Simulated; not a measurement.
# H₂ on a two-dimensional sheet of InSb of the honeycomb type: a line through a two-coordinate scan, part 4 of 4

Aim: follow the energy of H₂ on a two-dimensional sheet of InSb of the honeycomb type (2 atoms of substrate and one adsorbate in a 1 × 1 cell) along one coordinate, distance H3-H4, with the other held at height of the H2 axis above the plane of In1 = 1.73 Å.

DFT PBE+D3(BJ), scalar-relativistic, plane waves, PAW.

## 10. Grid point (1.849 Å, 1.73 Å)

Input file input.yaml:

```yaml
crystal:
  lattice:
    - [4.6453219063, 0.0, 0.0]
    - [-2.3226609532, 4.0229667796, 0.0]
    - [0.0, 0.0, 18.7745581424]
  atoms:
    - { symbol: In, position: [0.3333333333, 0.6666666667, 0.2543100139] }
    - { symbol: Sb, position: [0.6666666667, 0.3333333333, 0.2130542817] }
    - { symbol: H, position: [0.2298055268, 0.614903263, 0.3464559908] }
    - { symbol: H, position: [-0.2298055268, 0.385096737, 0.3464559908] }
basis:
  ecutwfc: 420
kpoints:
  mp_grid: { grid: [6, 6, 1] }
hamiltonian:
  xc: pbe
  pseudopotentials: { kind: paw, paw: { folder: soft_1 } }
  dispersion: d3bj
scf:
  occupations: { method: gaussian, width: 0.05 }
output:
  forces: true
  eigenvalues: true
efield:
  axis: 3
  dipole_correction: true
  ramp_width: 0.04
```

Command:

```
> dft run input.yaml --threads 1 --pin off --max-ram 3072MiB --backend cpu --events-out ev --progress --plain --runs-dir out
```

Log:

```text
Warning: the atoms were moved onto the symmetric positions of the space group found under crystal.symmetry.tolerance 1.0e-5 (fractional; no operation is sought that the atoms, as they stand in a round, miss by more than twice it, and no atom is moved by as much as it), and the run uses the moved positions. Before a round's move an operation carried an atom to 4.64e-6 Å from where it should land, the largest such distance. Atom 2 (counting from 0) moved farthest, by 2.32e-6 Å; the longest move in fractions of the cell, of whichever atom, is 0.04 of the tolerance, in 1 round. To run the atoms as typed, lower crystal.symmetry.tolerance until the operations that they miss are no longer found, or set crystal.symmetry.detect: false (a key that needs symmetry detection or time reversal refuses this as the deck is read). The positions used, in the order of the run's atom list: position: [0.3333333333, 0.66666666665, 0.2543100139]; position: [0.6666666667, 0.33333333335, 0.2130542817]; position: [0.2298055268, 0.6149027633999999, 0.3464559908]; position: [-0.2298055268, 0.3850972366, 0.3464559908]; The lattice was moved too: crystal.lattice keeps the space group found at crystal.symmetry.tolerance 1.0e-5 only nearly: the operation that it misses by the most changes a squared length by the fraction 1.77e-11. The run uses the lattice that is a stretch of the typed one, with no rotation, onto the one that keeps every operation to a double's rounding (on a very oblique basis the stretch itself rounds by more); the deck's lattice vector that moved farthest moved by 2.05e-11 Å. To run the lattice as typed, set crystal.symmetry.detect: false, as for the atoms. crystal.lattice made exact, in Å and degrees: [[4.645321906282237, 1.0255863018275766e-11, 0.0], [-2.3226609531822366, 4.022966779610256, 0.0], [0.0, 0.0, 18.7745581424]]. Pasted over the deck's crystal.lattice, beside positions in fractional coordinates, it runs the same cell (given as lengths and angles, that cell in the form's own orientation, a rigid turn of the misfit's size from the one run here, for which a checkpoint.post_process_only pass over this run's state can be refused: where this run relaxes nothing, give such a pass this deck's own crystal.lattice, as typed; behind a relaxation, as crystal.lattice, the state's own cell, identity.cell in its checkpoint.json), and a matrix so pasted ends this notice, except on a very skew basis of the lattice, where the rounding of the pasted numbers themselves can read as a misfit: the cell is then moved again, and that move is told again. The lattice as run is in this notice's lattice.as_run_ang field (Run.prep()["deck_notices"] in Python, the deck_notice line of an events file, deck_notices of dft run --dry-run=json, or deck_notices in record.json in the deck's checkpoint.write directory).
Warning: RAYON_NUM_THREADS=1 ignored (pool sized by the plan → 1); use --threads N
Engine: dft, x86_64-unknown-linux-gnu
Pseudopotentials: kind: paw
Pseudopotential: In, paw, valence charge 13, recommended cutoff 420 eV (normal), <dir>
Pseudopotential: Sb, paw, valence charge 15, recommended cutoff 420 eV (normal), <dir>
Pseudopotential: H, paw, valence charge 1, recommended cutoff 420 eV (normal), <dir>
Functional definition: PBE
  parameter kappa = 0.804
  parameter beta = 0.06672455060314922
  exchange = pbe_x(kappa = kappa, mu = beta*pi^2/3)
  correlation = pbe_c(beta = beta)
Crystal: 4 atoms, lattice volume = 350.858 Å³
Basis set: ecut = 420 eV, 6849 PW (Γ), exchange–correlation on 64×64×256 points (8 copies of the dense FFT grid, shifted against one another)
Bands: 19, of which v1, the nominal top of the filled ones, is band 15 counted from 1 (14 counted from 0)
Symmetry: 2 space group operations
Space group: Cm (ITA 8), of the structure as read, at distance tolerance 7.1e-5 Å
k-points: 13 of 36 (time reversal used)
Non-local potential: In, projectors of the file, l = 0: 2, l = 1: 2, l = 2: 2, l = 3: 1
Non-local potential: Sb, projectors of the file, l = 0: 2, l = 1: 2, l = 2: 2, l = 3: 1
Non-local potential: H, projectors of the file, l = 0: 2, l = 1: 1
PAW form: soft (Blöchl's): semilocal exchange-correlation on the pseudo side does not see the compensation charge
PAW one-centre angular grid: In, 590 points (default); XC on 64 Gauss nodes
PAW one-centre angular grid: Sb, 590 points (default); XC on 64 Gauss nodes
PAW one-centre angular grid: H, 110 points (default); XC on 64 Gauss nodes
Initial wavefunctions: pseudopotential atomic-orbital guess
Functional: x = pbe(κ = 0.804, μ = 0.2195149727645171), c = pbe(β = 0.06672455060314922)
SCF iter   1: F=—  HF=-12112.263850 eV  |F-HF|=—  |Δ(HF+E_count)|=         —  Δρ=2.11e-2  dr2=3.25e0  ethr=3.10e-3  p=0.000 e·Å  D=1.71e-6 V/Å  ΔV_dip=-0.00 eV  dr2_dipole=4.58e-1  V_vac-E_F(+/−)=5.79/5.79 eV  ⟨swp⟩=8.2  Hψ=1597  notcnv=0
efield: sawtooth ramp at fractional position 0.7598 (placed from the atoms, in the widest stretch of the axis that holds none; the zero of the levels goes with the place), width 0.0400; the density the first Hamiltonian is built on has a dipole p = 0.000 e·Å; the dipole correction subtracts the counter field D = 1.71e-6 V/Å, which shifts the + side's vacuum level by -0.00 eV against the − side's; the planar-averaged density in the ramp window peaks in size at 2.1e-6 e/Å³
preconditioner: auto → Resta (q_TF=auto, 1.811 Å⁻¹)  ε∞=1.5  [insulator: Δε(μ)=0.295 eV  Ē_g=12.066 eV  σ=0.050 eV  W_gap=1.00  n_scr=40 (ndim 8)  ℏωp=8.9 eV  f_vac=0.678  D(μ)=0.00/eV (n_scr^D=0)  ε∞_Penn≈1.5  vacuum switching on, ρ_ref=1.1e-2 e/Å³]
SCF iter   2: F=—  HF=-12112.883168 eV  |F-HF|=—  |Δ(HF+E_count)|=   6.19e-1  Δρ=2.14e-2  dr2=8.74e0  ethr=3.10e-3  p=-0.462 e·Å  D=-2.38e-1 V/Å  ΔV_dip=4.48 eV  dr2_dipole=2.07e0  V_vac-E_F(+/−)=7.73/3.26 eV  ⟨swp⟩=5.1  Hψ=658  notcnv=0  recentre
preconditioner: auto → LDOS  [insulator: Δε(μ)=0.154 eV  Ē_g=12.050 eV  σ=0.050 eV  W_gap=0.96  n_scr=40 (ndim 8)  ℏωp=8.9 eV  f_vac=0.691  D(μ)=0.22/eV (n_scr^D=2)  ε∞_Penn≈1.5  β→1.0]
SCF iter   3: F=—  HF=-12111.859303 eV  |F-HF|=—  |Δ(HF+E_count)|=    1.02e0  Δρ=1.31e-2  dr2=1.47e0  ethr=3.10e-3  p=-0.044 e·Å  D=-2.25e-2 V/Å  ΔV_dip=0.42 eV  dr2_dipole=2.42e-1  V_vac-E_F(+/−)=5.74/5.32 eV  ⟨swp⟩=4.4  Hψ=610  notcnv=0
SCF iter   4: F=—  HF=-12111.618992 eV  |F-HF|=—  |Δ(HF+E_count)|=   2.40e-1  Δρ=1.97e-3  dr2=3.76e-2  ethr=3.10e-3  p=-0.147 e·Å  D=-7.57e-2 V/Å  ΔV_dip=1.42 eV  dr2_dipole=6.60e-3  V_vac-E_F(+/−)=5.70/4.28 eV  ⟨swp⟩=3.3  Hψ=431  notcnv=0
SCF iter   5: F=—  HF=-12111.614406 eV  |F-HF|=—  |Δ(HF+E_count)|=   4.59e-3  Δρ=5.25e-4  dr2=1.09e-3  ethr=1.25e-4  p=-0.130 e·Å  D=-6.71e-2 V/Å  ΔV_dip=1.26 eV  dr2_dipole=1.88e-6  V_vac-E_F(+/−)=5.50/4.24 eV  ⟨swp⟩=3.0  Hψ=452  notcnv=0
SCF iter   6: F=—  HF=-12111.614660 eV  |F-HF|=—  |Δ(HF+E_count)|=   2.54e-4  Δρ=1.81e-4  dr2=1.30e-4  ethr=3.64e-6  p=-0.128 e·Å  D=-6.62e-2 V/Å  ΔV_dip=1.24 eV  dr2_dipole=2.17e-6  V_vac-E_F(+/−)=5.48/4.24 eV  ⟨swp⟩=2.8  Hψ=457  notcnv=0
SCF iter   7: F=—  HF=-12111.614706 eV  |F-HF|=—  |Δ(HF+E_count)|=   4.61e-5  Δρ=4.11e-5  dr2=5.26e-6  ethr=4.34e-7  p=-0.128 e·Å  D=-6.61e-2 V/Å  ΔV_dip=1.24 eV  dr2_dipole=3.75e-7  V_vac-E_F(+/−)=5.47/4.23 eV  ⟨swp⟩=3.0  Hψ=463  notcnv=0
SCF iter   8: F=—  HF=-12111.614762 eV  |F-HF|=—  |Δ(HF+E_count)|=   5.56e-5  Δρ=1.42e-5  dr2=7.19e-7  ethr=1.75e-8  p=-0.128 e·Å  D=-6.60e-2 V/Å  ΔV_dip=1.24 eV  dr2_dipole=7.72e-8  V_vac-E_F(+/−)=5.47/4.23 eV  ⟨swp⟩=3.0  Hψ=448  notcnv=0
SCF iter   9: F=-12111.614764 eV  HF=-12111.614764 eV  |F-HF|=1.93e-7  |Δ(HF+E_count)|=   1.81e-6  Δρ=3.46e-6  dr2=4.56e-8  ethr=3.33e-10  p=-0.128 e·Å  D=-6.60e-2 V/Å  ΔV_dip=1.24 eV  dr2_dipole=5.32e-9  V_vac-E_F(+/−)=5.47/4.23 eV  ⟨swp⟩=9.8  Hψ=1422  notcnv=0
SCF 1 converged in 9 iterations: F = -12111.614764 eV  dr2 = 4.56e-8
SCF converged after 9 iterations
Free energy (F): -12111.614764 eV
Harris-Foulkes:  -12111.614764 eV  (|F-HF|=1.93e-7)
Internal energy: -12111.614672 eV  (E = F + TS)
E sigma→0 (E₀):  -12111.614718 eV
Entropy (-TS):   -0.000092 eV (-0.023 meV/atom)
Fermi energy:    -2.442140 eV
Dipole field:    D = -0.065919 V/Å  (p = -0.127816 e·Å, saw-weighted, corrected)
Work function:   Φ+ = 5.4670 eV   Φ− = 4.2294 eV
Levels:          The Fermi level and band energies are counted from a zero that moves with the ramp; work functions are not
--- Per-component energies (eV) ---
  E_band       = -538.380461
  E_kinetic    = 403.982383
  E_local      = -12897.559968  (includes V_loc(G=0)·N_el)
  E_nonlocal   = 718.264215
  E_hartree    = 6037.403619
  E_xc         = -256.146129
  E_vxc        = -198.576540  (∫ρ·V_xc dr)
  E_paw        = -8755.220451  (= ΣΔE_a)
  E_vpaw       = -637.821597  (= ΣTr[D̂ρ^β])
  E_aug_tail   = -0.001231  (compensation charges beyond the density's cutoff)
  E_efield     = 0.004213  (sawtooth field / dipole correction)
  E_vefield    = -1.474103  (∫n·V_field dr)
  E_ewald      = 2638.061839
  E_disp       = -0.403161  (pairwise vdW)
  E_smearing   = -0.000092  (= −TS)
  E_closure    = 0.000000  (closes the sum)
  Σ components = -12111.614764   (vs F -12111.614764, Δ=0.00e0)
--- Forces (eV/Å), atoms counted from 1 ---
  atom   1  In     0.23921311     0.13810975     0.94583545
  atom   2  Sb    -0.37641714    -0.21732454     1.08003878
  atom   3  H      0.15803737     0.09124292     0.11584221
  atom   4  H     -0.02084905    -0.01203720    -2.14172061
  max |Σ_I F_I| component: 1.57e-5 eV/Å
--- Band table (eV; the first three rows and the last of 13) ---
  k-point 0: bands = ["-30.9844", "-30.9762", "-30.9583", "-30.9089", "-30.9039", "-16.6593", "-16.6529", "-16.6233", "-16.4892", "-16.4742", "-12.2619", "-6.8968", "-3.3027", "-2.9127", "-2.8111", "-2.3568", "-0.5244", "1.3770", "1.3957"]
  k-point 1: bands = ["-30.9842", "-30.9763", "-30.9583", "-30.9087", "-30.9038", "-16.6726", "-16.6483", "-16.6084", "-16.4899", "-16.4775", "-12.0637", "-6.8998", "-4.7765", "-3.2344", "-2.5440", "-2.0861", "-0.0718", "1.4245", "1.8229"]
  k-point 2: bands = ["-30.9838", "-30.9766", "-30.9582", "-30.9084", "-30.9037", "-16.6947", "-16.6319", "-16.5911", "-16.4924", "-16.4826", "-11.5568", "-7.4408", "-5.6031", "-3.7408", "-3.0193", "-1.8424", "-0.2513", "2.0069", "2.5382"]
  k-point 12: bands = ["-30.9837", "-30.9761", "-30.9588", "-30.9094", "-30.9025", "-16.7035", "-16.6184", "-16.5965", "-16.4925", "-16.4801", "-11.1524", "-8.1986", "-4.8761", "-4.3434", "-3.9523", "-1.2436", "-0.6778", "1.9714", "3.5189"]
```

Run time: 5.9 s. Hardware: 1 thread of Intel Xeon Platinum 8488C (Sapphire Rapids), shared host; peak memory 0.52 GiB.

From the log: gap on the mesh 0.19 eV (a mesh can miss band crossings, so it may be none); dipole along +c -0.128 e·Å per cell.

## 11. Point (2.235 Å, 1.73 Å)

input.yaml: that of step 10 with these lines changed.

```diff
@@ -8,4 +8,4 @@
     - { symbol: Sb, position: [0.6666666667, 0.3333333333, 0.2130542817] }
-    - { symbol: H, position: [0.2298055268, 0.614903263, 0.3464559908] }
-    - { symbol: H, position: [-0.2298055268, 0.385096737, 0.3464559908] }
+    - { symbol: H, position: [0.2777800716, 0.6388906397, 0.3464559908] }
+    - { symbol: H, position: [-0.2777800716, 0.3611093603, 0.3464559908] }
 basis:
```

Command:

```
> dft run input.yaml --threads 1 --pin off --max-ram 3072MiB --backend cpu --events-out ev --progress --plain --runs-dir out
```

Log, shortened:

```text
[...]
SCF converged after 10 iterations
Free energy (F): -12111.698667 eV
[...]
E sigma→0 (E₀):  -12111.698667 eV
Fermi energy:    -2.449664 eV
Dipole field:    D = -0.083262 V/Å  (p = -0.161443 e·Å, saw-weighted, corrected)
Work function:   Φ+ = 5.5976 eV   Φ− = 4.0344 eV
Levels:          The Fermi level and band energies are counted from a zero that moves with the ramp; work functions are not
[...]
  atom   2  Sb    -0.13503963    -0.07796516     1.50588766
  atom   3  H      0.19785469     0.11423146    -0.01922166
  atom   4  H     -0.19317078    -0.11152720    -2.40334284
[...]
--- Band table (eV; the first three rows and the last of 13) ---
  k-point 0: bands = ["-31.0327", "-31.0099", "-31.0048", "-30.9120", "-30.9119", "-16.5517", "-16.5461", "-16.5131", "-16.3556", "-16.3498", "-12.2378", "-6.6445", "-3.3614", "-2.8245", "-2.7865", "-2.2627", "-0.6186", "1.4334", "1.4694"]
[...]
```

It took 9.2 s on 1 thread of Intel Xeon Platinum 8488C (Sapphire Rapids), shared host; peak memory 0.52 GiB.

Read from this run: gap on the mesh 0.38 eV (a mesh can miss band crossings, so it may be none); dipole along +c -0.161 e·Å per cell.

## 12. Point (2.650 Å, 1.73 Å)

input.yaml: that of step 11 with these lines changed.

```diff
@@ -8,4 +8,4 @@
     - { symbol: Sb, position: [0.6666666667, 0.3333333333, 0.2130542817] }
-    - { symbol: H, position: [0.2777800716, 0.6388906397, 0.3464559908] }
-    - { symbol: H, position: [-0.2777800716, 0.3611093603, 0.3464559908] }
+    - { symbol: H, position: [0.3293589216, 0.6646801769, 0.3464559908] }
+    - { symbol: H, position: [-0.3293589216, 0.3353198231, 0.3464559908] }
 basis:
```

Command:

```
> dft run input.yaml --threads 1 --pin off --max-ram 3072MiB --backend cpu --events-out ev --progress --plain --runs-dir out
```

Log, shortened:

```text
[...]
SCF converged after 10 iterations
Free energy (F): -12111.752090 eV
[...]
E sigma→0 (E₀):  -12111.752090 eV
Fermi energy:    -2.459000 eV
Dipole field:    D = -0.086866 V/Å  (p = -0.168430 e·Å, saw-weighted, corrected)
Work function:   Φ+ = 5.6305 eV   Φ− = 3.9996 eV
Levels:          The Fermi level and band energies are counted from a zero that moves with the ramp; work functions are not
[...]
  atom   2  Sb    -0.00582827    -0.00336495     1.61657198
  atom   3  H      0.01383106     0.00798537     0.02640445
  atom   4  H     -0.01672719    -0.00965745    -2.45473800
[...]
--- Band table (eV; the first three rows and the last of 13) ---
  k-point 0: bands = ["-31.0393", "-31.0114", "-31.0110", "-30.9062", "-30.9061", "-16.5214", "-16.5211", "-16.4949", "-16.3216", "-16.3215", "-12.2290", "-6.5866", "-3.4123", "-2.7787", "-2.7782", "-2.2301", "-0.6428", "1.4267", "1.4898"]
[...]
```

It took 7.6 s on 1 thread of Intel Xeon Platinum 8488C (Sapphire Rapids), shared host; peak memory 0.53 GiB.

From the log: gap on the mesh 0.47 eV (a mesh can miss band crossings, so it may be none); dipole along +c -0.168 e·Å per cell.

## 13. What came out

The summary covers parts 1 to 4.

```
distance H3-H4 (Å)  step  energy (eV)  slope (eV per Å)
             0.650     3         0.24              −4.9
             0.750     4         0.00              −0.4
             0.919     6         0.22               2.4
             1.181     7         0.92               2.4
             1.495     8         1.44               0.9
             1.849    10         1.55              −0.1
             2.235    11         1.46              −0.2
             2.650    12         1.41               0.0
```

Energies count from the lowest point of the line. Slopes come from the forces (and the stress, where the cell changes), not from differences of energies.

```
                                                                                           run         outcome
step 5, run with mp_grid.grid [4, 4, 1], dispersion d3bjatm, ecutwfc left out (against step 4)  +20.0 meV/atom
                     step 9, run with dr2_threshold 1.0e-09, ecutwfc left out (against step 8)    0.0 meV/atom
```

What this shows: The lowest point of the line is at 0.750 Å. The highest point computed, at 1.849 Å, lies 1.55 eV above the lowest. This is one cut through a surface in two coordinates; the map's lowest point lies off it. The runs have no spin polarisation; an open-shell atom or a torn bond's fragment regains its moment more than about 2.3 Å from its partners, so points where that holds lie too high, by up to some tenths of an eV; an intact closed-shell molecule is not affected. These runs have no spin-orbit coupling; with Sb it would split and shift bands.
